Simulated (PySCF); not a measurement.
# Li···C2H4···H2NO: magnetic exchange, part 2 of 2

PySCF 2.14.0. Atoms count from 0. The steps go on from the part before.

## 6. Magnetic exchange: PBE/def2-SVP, other SCF options

What the job is given:

```
{"job": {"kind": "bs", "xc": "PBE", "grid": 1, "basis": "def2-SVP", "rks": true, "scf": {"damp": 0.5, "max_cycle": 83}}, "charge": 0, "high_spin_multiplicity": 3, "spin_sites": [[[0], 1], [[1, 2, 3, 4], 1]]}
Li     0.025200     0.000000    -5.779900
N      0.025200     0.000000     2.822100
O     -1.246500     0.000300     2.941300
H      0.522300    -0.878100     2.948600
H      0.522900     0.877800     2.948600
C      0.025500     0.000200    -1.638300
C      0.025300     0.000200    -0.322000
H      0.025700    -0.914000    -2.209000
H      0.024300     0.913900    -2.209900
H      0.025800     0.913900     0.249600
H      0.024400    -0.914000     0.248800
```

Level: PBE/def2-SVP high-spin, broken-symmetry and restricted single points, gas phase.

Output:

```text
high-spin state, multiplicity 3
damping 0.50 in the first 6 cycles
final grid: 40576 points
cycle   1  E = -216.5485696698  dE =  2.950e-01  |g| = 5.937e-01  |ddm| = 2.278e+00
cycle   2  E = -216.6340120141  dE = -8.544e-02  |g| = 4.481e-01  |ddm| = 7.811e-01
cycle   3  E = -216.6551052447  dE = -2.109e-02  |g| = 3.741e-01  |ddm| = 5.596e-01
cycle   4  E = -216.6700821198  dE = -1.498e-02  |g| = 3.260e-01  |ddm| = 4.851e-01
cycle   5  E = -216.6806156530  dE = -1.053e-02  |g| = 2.792e-01  |ddm| = 4.178e-01
cycle   6  E = -216.5086223187  dE =  1.720e-01  |g| = 7.120e-01  |ddm| = 7.292e-01
cycle   7  E = -215.6916511497  dE =  8.170e-01  |g| = 1.547e+00  |ddm| = 1.614e+00
cycle   8  E = -216.7107894434  dE = -1.019e+00  |g| = 3.852e-02  |ddm| = 1.153e+00
cycle   9  E = -216.7087637467  dE =  2.026e-03  |g| = 7.222e-02  |ddm| = 9.836e-02
cycle  10  E = -216.7115248851  dE = -2.761e-03  |g| = 1.595e-02  |ddm| = 6.652e-02
cycle  11  E = -216.7116450945  dE = -1.202e-04  |g| = 3.995e-03  |ddm| = 1.443e-02
cycle  12  E = -216.7116521055  dE = -7.011e-06  |g| = 6.766e-04  |ddm| = 4.415e-03
cycle  13  E = -216.7116522981  dE = -1.926e-07  |g| = 1.048e-04  |ddm| = 6.784e-04
cycle  14  E = -216.7116523031  dE = -5.054e-09  |g| = 3.761e-05  |ddm| = 1.628e-04
converged SCF energy = -216.7116523031

broken-symmetry state, M_S = 0, start: spins of the second site flipped
damping 0.50 in the first 6 cycles
final grid: 40576 points
cycle   1  E = -216.7116394057  dE = -9.263e-04  |g| = 4.683e-03  |ddm| = 5.138e-02
cycle   2  E = -216.7116518437  dE = -1.244e-05  |g| = 2.897e-03  |ddm| = 4.206e-03
cycle   3  E = -216.7116564186  dE = -4.575e-06  |g| = 1.781e-03  |ddm| = 2.419e-03
cycle   4  E = -216.7116581471  dE = -1.728e-06  |g| = 1.194e-03  |ddm| = 1.743e-03
cycle   5  E = -216.7116588186  dE = -6.715e-07  |g| = 8.117e-04  |ddm| = 1.129e-03
cycle   6  E = -216.7116584003  dE =  4.183e-07  |g| = 1.527e-03  |ddm| = 1.832e-03
cycle   7  E = -216.7116525406  dE =  5.860e-06  |g| = 4.156e-03  |ddm| = 3.910e-03
cycle   8  E = -216.7116593315  dE = -6.791e-06  |g| = 4.009e-05  |ddm| = 2.874e-03
cycle   9  E = -216.7116593289  dE =  2.633e-09  |g| = 8.567e-05  |ddm| = 1.162e-04
converged SCF energy = -216.7116593289

<S^2> high spin = 2.0017, broken symmetry = 1.0012
E(HS) - E(BS) = 1.54 cm-1
J_noodleman = -1.54 cm-1
J_unprojected = -0.77 cm-1
J_yamaguchi = -1.54 cm-1

restricted closed-shell singlet
damping 0.50 in the first 6 cycles
final grid: 40576 points
cycle   1  E = -196.7436463943  dE =  1.967e+01  |g| = 3.621e+00  |ddm| = 4.907e+00
cycle   2  E = -193.7120462089  dE =  3.032e+00  |g| = 6.372e+00  |ddm| = 8.831e+00
cycle   3  E = -145.0859874673  dE =  4.863e+01  |g| = 8.005e+00  |ddm| = 3.456e+01
cycle   4  E = -155.1188294006  dE = -1.003e+01  |g| = 7.611e+00  |ddm| = 3.657e+01
cycle   5  E = -154.7698143353  dE =  3.490e-01  |g| = 7.473e+00  |ddm| = 2.454e+01
cycle   6  E = -114.4957050182  dE =  4.027e+01  |g| = 1.048e+01  |ddm| = 2.732e+01
cycle   7  E = -120.0580952850  dE = -5.562e+00  |g| = 1.136e+01  |ddm| = 3.088e+01
cycle   8  E = -147.1867317237  dE = -2.713e+01  |g| = 4.803e+00  |ddm| = 3.269e+01
cycle   9  E = -131.5999225175  dE =  1.559e+01  |g| = 8.889e+00  |ddm| = 3.132e+01
cycle  10  E = -150.8477131429  dE = -1.925e+01  |g| = 8.241e+00  |ddm| = 8.779e+00
cycle  11  E = -151.7248117431  dE = -8.771e-01  |g| = 8.125e+00  |ddm| = 6.312e-01
cycle  12  E = -152.5825487183  dE = -8.577e-01  |g| = 8.270e+00  |ddm| = 1.052e+00
cycle  13  E = -152.8694707267  dE = -2.869e-01  |g| = 8.349e+00  |ddm| = 3.888e-01
cycle  14  E = -152.9299970664  dE = -6.053e-02  |g| = 8.369e+00  |ddm| = 1.127e-01
cycle  15  E = -152.8801942237  dE =  4.980e-02  |g| = 8.359e+00  |ddm| = 1.250e-01
cycle  16  E = -195.7499382172  dE = -4.287e+01  |g| = 6.460e+00  |ddm| = 1.093e+01
cycle  17  E = -154.5572817483  dE =  4.119e+01  |g| = 3.809e+00  |ddm| = 1.617e+01
cycle  18  E = -136.7354151039  dE =  1.782e+01  |g| = 9.086e+00  |ddm| = 2.075e+01
cycle  19  E = -136.0559436116  dE =  6.795e-01  |g| = 8.980e+00  |ddm| = 1.694e+00
cycle  20  E = -135.9420466427  dE =  1.139e-01  |g| = 8.973e+00  |ddm| = 2.375e-01
cycle  21  E = -135.9291422810  dE =  1.290e-02  |g| = 8.986e+00  |ddm| = 2.031e-01
cycle  22  E = -136.3393312547  dE = -4.102e-01  |g| = 9.032e+00  |ddm| = 1.106e+00
cycle  23  E = -136.4356665106  dE = -9.634e-02  |g| = 9.024e+00  |ddm| = 2.122e-01
cycle  24  E = -136.5809012270  dE = -1.452e-01  |g| = 9.057e+00  |ddm| = 6.431e-01
cycle  25  E = -131.6737515695  dE =  4.907e+00  |g| = 8.708e+00  |ddm| = 1.283e+01
cycle  26  E = -121.3431347110  dE =  1.033e+01  |g| = 1.122e+01  |ddm| = 3.363e+01
cycle  27  E = -157.4508226920  dE = -3.611e+01  |g| = 4.063e+00  |ddm| = 2.823e+01
cycle  28  E = -132.7991285056  dE =  2.465e+01  |g| = 9.084e+00  |ddm| = 2.102e+01
cycle  29  E = -133.5335896249  dE = -7.345e-01  |g| = 8.493e+00  |ddm| = 9.566e+00
cycle  30  E = -131.9900976009  dE =  1.543e+00  |g| = 9.285e+00  |ddm| = 9.138e+00
cycle  31  E = -134.3120444665  dE = -2.322e+00  |g| = 8.255e+00  |ddm| = 9.750e+00
cycle  32  E = -132.9729105909  dE =  1.339e+00  |g| = 9.124e+00  |ddm| = 9.928e+00
cycle  33  E = -133.1330042039  dE = -1.601e-01  |g| = 9.325e+00  |ddm| = 2.346e+00
cycle  34  E = -133.0651344421  dE =  6.787e-02  |g| = 9.329e+00  |ddm| = 1.253e-01
cycle  35  E = -134.0517005835  dE = -9.866e-01  |g| = 9.328e+00  |ddm| = 2.586e+00
cycle  36  E = -121.3253506176  dE =  1.273e+01  |g| = 1.124e+01  |ddm| = 3.157e+01
cycle  37  E = -158.5847903474  dE = -3.726e+01  |g| = 4.207e+00  |ddm| = 2.762e+01
cycle  38  E = -136.1952659767  dE =  2.239e+01  |g| = 8.999e+00  |ddm| = 2.338e+01
cycle  39  E = -133.8033941246  dE =  2.392e+00  |g| = 9.058e+00  |ddm| = 6.331e+00
cycle  40  E = -135.0656528393  dE = -1.262e+00  |g| = 8.175e+00  |ddm| = 9.361e+00
cycle  41  E = -136.4421797729  dE = -1.377e+00  |g| = 9.143e+00  |ddm| = 9.043e+00
cycle  42  E = -135.9320558930  dE =  5.101e-01  |g| = 9.156e+00  |ddm| = 8.851e-01
cycle  43  E = -134.7083560670  dE =  1.224e+00  |g| = 8.990e+00  |ddm| = 3.426e+00
cycle  44  E = -134.2214346338  dE =  4.869e-01  |g| = 9.058e+00  |ddm| = 3.047e+00
cycle  45  E = -134.7487366441  dE = -5.273e-01  |g| = 9.133e+00  |ddm| = 2.121e+00
cycle  46  E = -121.2915956845  dE =  1.346e+01  |g| = 1.125e+01  |ddm| = 3.221e+01
cycle  47  E = -157.1387934029  dE = -3.585e+01  |g| = 3.961e+00  |ddm| = 2.797e+01
cycle  48  E = -132.1630202815  dE =  2.498e+01  |g| = 9.288e+00  |ddm| = 2.046e+01
cycle  49  E = -131.6880061586  dE =  4.750e-01  |g| = 9.328e+00  |ddm| = 8.334e-01
cycle  50  E = -132.1207246481  dE = -4.327e-01  |g| = 9.331e+00  |ddm| = 1.294e+00
cycle  51  E = -131.9247108780  dE =  1.960e-01  |g| = 9.384e+00  |ddm| = 3.160e-01
cycle  52  E = -132.3484319873  dE = -4.237e-01  |g| = 8.702e+00  |ddm| = 9.032e+00
cycle  53  E = -131.9727391878  dE =  3.757e-01  |g| = 9.396e+00  |ddm| = 9.380e+00
cycle  54  E = -131.5321790565  dE =  4.406e-01  |g| = 9.545e+00  |ddm| = 8.535e-01
cycle  55  E = -133.3320168350  dE = -1.800e+00  |g| = 9.499e+00  |ddm| = 3.647e+00
cycle  56  E = -121.3917815604  dE =  1.194e+01  |g| = 1.124e+01  |ddm| = 3.242e+01
cycle  57  E = -157.9868853676  dE = -3.660e+01  |g| = 4.160e+00  |ddm| = 2.804e+01
cycle  58  E = -134.6500301142  dE =  2.334e+01  |g| = 9.133e+00  |ddm| = 2.262e+01
cycle  59  E = -135.0476844582  dE = -3.977e-01  |g| = 9.209e+00  |ddm| = 1.835e+00
cycle  60  E = -133.0592222465  dE =  1.988e+00  |g| = 9.158e+00  |ddm| = 5.051e+00
cycle  61  E = -133.9260251965  dE = -8.668e-01  |g| = 8.336e+00  |ddm| = 9.830e+00
cycle  62  E = -134.2821059969  dE = -3.561e-01  |g| = 9.220e+00  |ddm| = 9.730e+00
cycle  63  E = -133.4844541946  dE =  7.977e-01  |g| = 9.129e+00  |ddm| = 2.316e+00
cycle  64  E = -133.1680781324  dE =  3.164e-01  |g| = 9.162e+00  |ddm| = 7.759e-01
cycle  65  E = -133.5401944389  dE = -3.721e-01  |g| = 9.149e+00  |ddm| = 1.008e+00
cycle  66  E = -120.8544404976  dE =  1.269e+01  |g| = 1.129e+01  |ddm| = 3.118e+01
cycle  67  E = -155.9535391253  dE = -3.510e+01  |g| = 3.648e+00  |ddm| = 2.757e+01
cycle  68  E = -128.8118137833  dE =  2.714e+01  |g| = 9.736e+00  |ddm| = 1.807e+01
cycle  69  E = -129.1073936273  dE = -2.956e-01  |g| = 9.758e+00  |ddm| = 6.043e-01
cycle  70  E = -128.1619265299  dE =  9.455e-01  |g| = 9.768e+00  |ddm| = 1.406e+00
cycle  71  E = -129.2523650387  dE = -1.090e+00  |g| = 9.638e+00  |ddm| = 1.066e+00
cycle  72  E = -128.4728163666  dE =  7.795e-01  |g| = 9.766e+00  |ddm| = 6.037e-01
cycle  73  E = -128.2875153729  dE =  1.853e-01  |g| = 9.787e+00  |ddm| = 1.849e-01
cycle  74  E = -129.2317151489  dE = -9.442e-01  |g| = 9.676e+00  |ddm| = 5.612e-01
cycle  75  E = -130.3103507028  dE = -1.079e+00  |g| = 9.605e+00  |ddm| = 1.097e+00
cycle  76  E = -121.0477280138  dE =  9.263e+00  |g| = 1.127e+01  |ddm| = 3.147e+01
cycle  77  E = -157.8703992823  dE = -3.682e+01  |g| = 4.144e+00  |ddm| = 2.755e+01
cycle  78  E = -134.6812066867  dE =  2.319e+01  |g| = 9.255e+00  |ddm| = 2.232e+01
cycle  79  E = -131.8462884366  dE =  2.835e+00  |g| = 9.246e+00  |ddm| = 5.787e+00
cycle  80  E = -132.6182709736  dE = -7.720e-01  |g| = 9.216e+00  |ddm| = 1.254e+00
cycle  81  E = -132.5302255674  dE =  8.805e-02  |g| = 9.248e+00  |ddm| = 1.414e+00
cycle  82  E = -132.7109561791  dE = -1.807e-01  |g| = 9.216e+00  |ddm| = 1.206e+00
cycle  83  E = -133.9643041696  dE = -1.253e+00  |g| = 9.241e+00  |ddm| = 3.513e+00
SCF not converged, last energy = -133.9643041696
```

Wall time 55 s (1 thread of Intel Xeon Platinum 8175M at 2.50GHz, shared host); peak memory 0.32 GiB.

The closed-shell SCF did not converge, so its energy is left aside; the high-spin and broken-symmetry states did.

From this job:

| quantity | value |
| --- | --- |
| J (Yamaguchi) | -2 cm⁻¹ |
| low less high spin, projected | 0.0 kcal/mol |

## 7. Magnetic exchange: CASSCF and SC-NEVPT2/def2-SVP (2,2), other SCF options

What the job is given:

```
{"job": {"kind": "cas", "basis": "def2-SVP", "active": "magnetic", "zfs": true, "scf": {"max_cycle": 97}, "max_cycle": 30}, "charge": 0, "high_spin_multiplicity": 3, "spin_sites": [[[0], 1], [[1, 2, 3, 4], 1]]}
Li     0.047620     0.000000   -10.922277
N      0.047620     0.000000     5.332922
O     -2.355511     0.000567     5.558175
H      0.986990    -1.659346     5.571969
H      0.988124     1.658779     5.571969
C      0.048187     0.000378    -3.095896
C      0.047809     0.000378    -0.608483
H      0.048565    -1.727186    -4.174347
H      0.045920     1.726997    -4.176048
H      0.048754     1.726997     0.471669
H      0.046109    -1.727186     0.470157
```

With the program's defaults for keys left out, this is: CASSCF and SC-NEVPT2/def2-SVP spin states, gas phase.

Output:

```text
start orbitals: natural orbitals of the high-spin HF determinant (converged)
active space: 2 electrons in 2 orbitals, 17 closed; orbitals optimised for multiplicities 3 1
macro   0  E = -214.0302844902  dE =  0.000e+00  |g| = 7.680e-01
macro   1  E = -214.1111710683  dE = -8.089e-02  |g| = 5.242e-01
macro   2  E = -214.1570958132  dE = -4.592e-02  |g| = 2.523e-01
macro   3  E = -214.1646663436  dE = -7.571e-03  |g| = 1.661e-01
macro   4  E = -214.1678636400  dE = -3.197e-03  |g| = 1.631e-01
macro   5  E = -214.1714602173  dE = -3.597e-03  |g| = 8.054e-02
macro   6  E = -214.1747257160  dE = -3.265e-03  |g| = 7.313e-02
macro   7  E = -214.1778637162  dE = -3.138e-03  |g| = 1.083e-01
macro   8  E = -214.1802143650  dE = -2.351e-03  |g| = 8.017e-02
macro   9  E = -214.1814281959  dE = -1.214e-03  |g| = 3.526e-02
macro  10  E = -214.1816604738  dE = -2.323e-04  |g| = 1.511e-02
macro  11  E = -214.1818120828  dE = -1.516e-04  |g| = 1.451e-02
macro  12  E = -214.1819400683  dE = -1.280e-04  |g| = 1.447e-02
macro  13  E = -214.1820181896  dE = -7.812e-05  |g| = 1.090e-02
macro  14  E = -214.1820707483  dE = -5.256e-05  |g| = 6.792e-03
macro  15  E = -214.1820873134  dE = -1.657e-05  |g| = 4.891e-03
macro  16  E = -214.1821055100  dE = -1.820e-05  |g| = 5.698e-03
macro  17  E = -214.1821113010  dE = -5.791e-06  |g| = 3.575e-03
macro  18  E = -214.1821151439  dE = -3.843e-06  |g| = 2.644e-03
macro  19  E = -214.1821190990  dE = -3.955e-06  |g| = 2.091e-03
macro  20  E = -214.1821207970  dE = -1.698e-06  |g| = 1.612e-03
macro  21  E = -214.1821219519  dE = -1.155e-06  |g| = 1.093e-03
macro  22  E = -214.1821224120  dE = -4.602e-07  |g| = 8.811e-04
macro  23  E = -214.1821227553  dE = -3.433e-07  |g| = 6.967e-04
macro  24  E = -214.1821229577  dE = -2.024e-07  |g| = 4.568e-04
macro  25  E = -214.1821230519  dE = -9.424e-08  |g| = 2.877e-04
CASSCF converged, mean energy = -214.1821230519
2S+1 = 3  root 0  E(CAS) = -214.18212305  E(NEVPT2) = -214.90964057  occupations 1.000 1.000
2S+1 = 1  root 0  E(CAS) = -214.18212305  E(NEVPT2) = -214.90964332  occupations 1.000 1.000
2S+1 = 1  root 1  E(CAS) = -213.68109502  E(NEVPT2) = -213.20455525  occupations 2.000 0.000
2S+1 = 1  root 2  E(CAS) = -213.40188018  E(NEVPT2) = -215.03407330  occupations 2.000 0.000
D(spin-spin) = -0.0036 cm-1, E/D = 0.003
D(spin-orbit) = -0.0000 cm-1, D(total) = -0.0036 cm-1, E/D = 0.003
```

Wall time 7.7 s (1 thread of Intel Xeon Platinum 8175M at 2.50GHz, shared host); peak memory 0.32 GiB.

Diagnosis: the input is at fault (coordinates in bohr read as angstrom), so its values are no properties of the molecule.

## 8. The levels compared

J for H = −2J S1·S2; the gap is low spin less high spin (projected; unprojected where the broken-symmetry state collapsed; or NEVPT2):

| step | level | geometry | J (cm⁻¹) | gap (kcal/mol) | time |
| --- | --- | --- | --- | --- | --- |
| 2 | CASSCF and SC-NEVPT2/def2-SVP (2,2) | one | 0 | 0.0 | 4.7 s |
| 3 | HF/def2-SVP | one | 0 | 0.0 | 2.4 s |
| 4 | PBE/def2-SVP | one | -2 | 0.0 | 63 s |
| 5 | wB97X/LANL2DZ, grid 1 | one | 0 | 0.0 | 9.2 s |
| 6 | PBE/def2-SVP, other SCF options | one | -2 | 0.0 | 55 s |

CASSCF times leave out a start SCF that an earlier step had already made.

## 9. Summary of results

What follows sums up all 2 parts.

| quantity | value |
| --- | --- |
| J (CASSCF) (step 2, CASSCF and SC-NEVPT2/def2-SVP (2,2)) | 0 cm⁻¹ |
| J (NEVPT2) (step 2, CASSCF and SC-NEVPT2/def2-SVP (2,2)) | 0 cm⁻¹ |
| low less high spin (NEVPT2) (step 2, CASSCF and SC-NEVPT2/def2-SVP (2,2)) | 0.0 kcal/mol |
| diradical index y0 (step 2, CASSCF and SC-NEVPT2/def2-SVP (2,2)) | 1.00 |
| J | -2 (PBE/def2-SVP) to 0 cm⁻¹ (HF/def2-SVP) |
| runs | 0 failed, 1 ended on unsound input |

**Reading.** The levels with a meaningful J range from no coupling to an antiferromagnetic one, from -2 to 0 cm⁻¹.
